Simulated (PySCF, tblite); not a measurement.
# C5H13B2F2N: geometry, infrared bands and NMR shifts

What infrared bands and NMR shifts should C5H13B2F2N (`C[C@@H]1[C@@H](B(F)F)[BH2-][N+]1(C)C`) show?

Programs: tblite 0.8.0 and PySCF 2.14.0, with density-fitted response routines of our own. Each step states its level of theory. These are calculated values for one molecule in the gas phase, unless marked as measured. Atoms count from 0, in the outputs and in this text.

## (1) The starting structure

23 atoms, charge 0, multiplicity 1; geometry from: force field or distance geometry start.

Bonds of the start (Å): C0–C1 1.50, C1–C2 1.53, C2–B3 1.56, B3–F4 1.47, B3–F5 1.45, C2–B6 1.58, B6–N7 1.53, N7–C8 1.46, N7–C9 1.44, N7–C1 1.42, C0–H10 1.11, C0–H11 1.12, C0–H12 1.11, C1–H13 1.13, C2–H14 1.11, B6–H15 1.17, B6–H16 1.21, C8–H17 1.13, C8–H18 1.11, C8–H19 1.11, C9–H20 1.11, C9–H21 1.12, C9–H22 1.10.

## (2) Optimising the geometry with GFN2-xTB

What the job is given:

```
{"job": {"kind": "relax", "xc": "GFN2-xTB", "basis": "xTB"}, "charge": 0, "multiplicity": 1}
C      0.732500     1.861900    -0.244000
C      0.449300     0.508600     0.329600
C      1.265100    -0.524200    -0.453000
B      2.539000    -1.032000     0.280300
F      2.809900    -0.680000     1.677400
F      3.281900    -2.114200    -0.346700
B     -0.056200    -1.374200    -0.316900
N     -0.804800    -0.095400     0.049000
C     -1.663000    -0.395200     1.188600
C     -1.605900     0.487400    -0.994600
H      0.197100     2.684400     0.264600
H      0.550700     1.876800    -1.345800
H      1.819200     2.043600    -0.122300
H      0.751400     0.508900     1.416000
H      1.462800    -0.117200    -1.465600
H     -0.439800    -1.955000    -1.254200
H      0.025100    -2.078100     0.658900
H     -2.355300    -1.210900     0.839400
H     -2.294300     0.470100     1.479700
H     -1.087600    -0.787400     2.055500
H     -2.442100    -0.209400    -1.212100
H     -2.093900     1.403700    -0.576100
H     -1.045600     0.754700    -1.897500
```

On the command line:

```console
$ OMP_NUM_THREADS=1 python probes_run.py task.json out
```

This one command runs all jobs of the session in turn.

**Question.** This job is followed by: GFN2-xTB harmonic vibrations, gas phase; GIAO PBE0/pcSseg-1 NMR shielding, non-relativistic, gas phase. Predict these results of the whole session: strongest single infrared mode (GFN2-xTB); zero-point energy (GFN2-xTB); 13C shifts against TMS (PBE0/pcSseg-1); 1H shifts against TMS (PBE0/pcSseg-1, means over atoms taken as alike); 11B shifts against BF3·OEt2 (PBE0/pcSseg-1); 19F shifts against CFCl3 (PBE0/pcSseg-1, means over atoms taken as alike); 15N shifts against NH3 (PBE0/pcSseg-1).

The runs gave:

| quantity | value |
| --- | --- |
| strongest single infrared mode (GFN2-xTB) | 1215 cm⁻¹, 223 km/mol |
| zero-point energy (GFN2-xTB) | 117.4 kcal/mol |
| 13C shifts against TMS (PBE0/pcSseg-1) | 64.7, 50.9, 42.7, 18.5, 13.7 ppm |
| 1H shifts against TMS (PBE0/pcSseg-1, means over atoms taken as alike) | 3.80, 2.62, 2.56, 2.43, 2.30, 1.09, 0.90 ppm |
| 11B shifts against BF3·OEt2 (PBE0/pcSseg-1) | 29.2, -10.7 ppm |
| 19F shifts against CFCl3 (PBE0/pcSseg-1, means over atoms taken as alike) | -88.0 ppm |
| 15N shifts against NH3 (PBE0/pcSseg-1) | 50.2 ppm |

In words: The optimisation took 105 steps and gained 1.449 eV; among the close pairs (by a distance rule), B3–F4 changed most, from 1.466 to 1.334 Å. All 63 modes are real, so the xTB geometry is a minimum. The strongest single mode, at 1215 cm⁻¹, is spread over many atoms; the largest shares are those of B3, N7. Unscaled tight-binding wavenumbers are off by several per cent, some by more. Its intensities can rank the bands wrongly. C1 (sp3 CH bonded to N) lies farthest downfield among carbon, at 64.7 ppm; pulled downfield by the heteroatom. The most deshielded hydrogen is H13 (hydrogen on an sp3 CH bonded to N), at 3.80 ppm: its carbon carries N, which withdraws density. At PBE0/pcSseg-1: The largest span, 272 ppm, is at F4, F5, where the paramagnetic term is -209 ppm.

Wall-clock times with 23 atoms in the input: PBE0/pcSseg-1 NMR shielding in PySCF, 67 s, on one thread of Arm Neoverse V1. The hosts were shared with other jobs, which can slow a run.
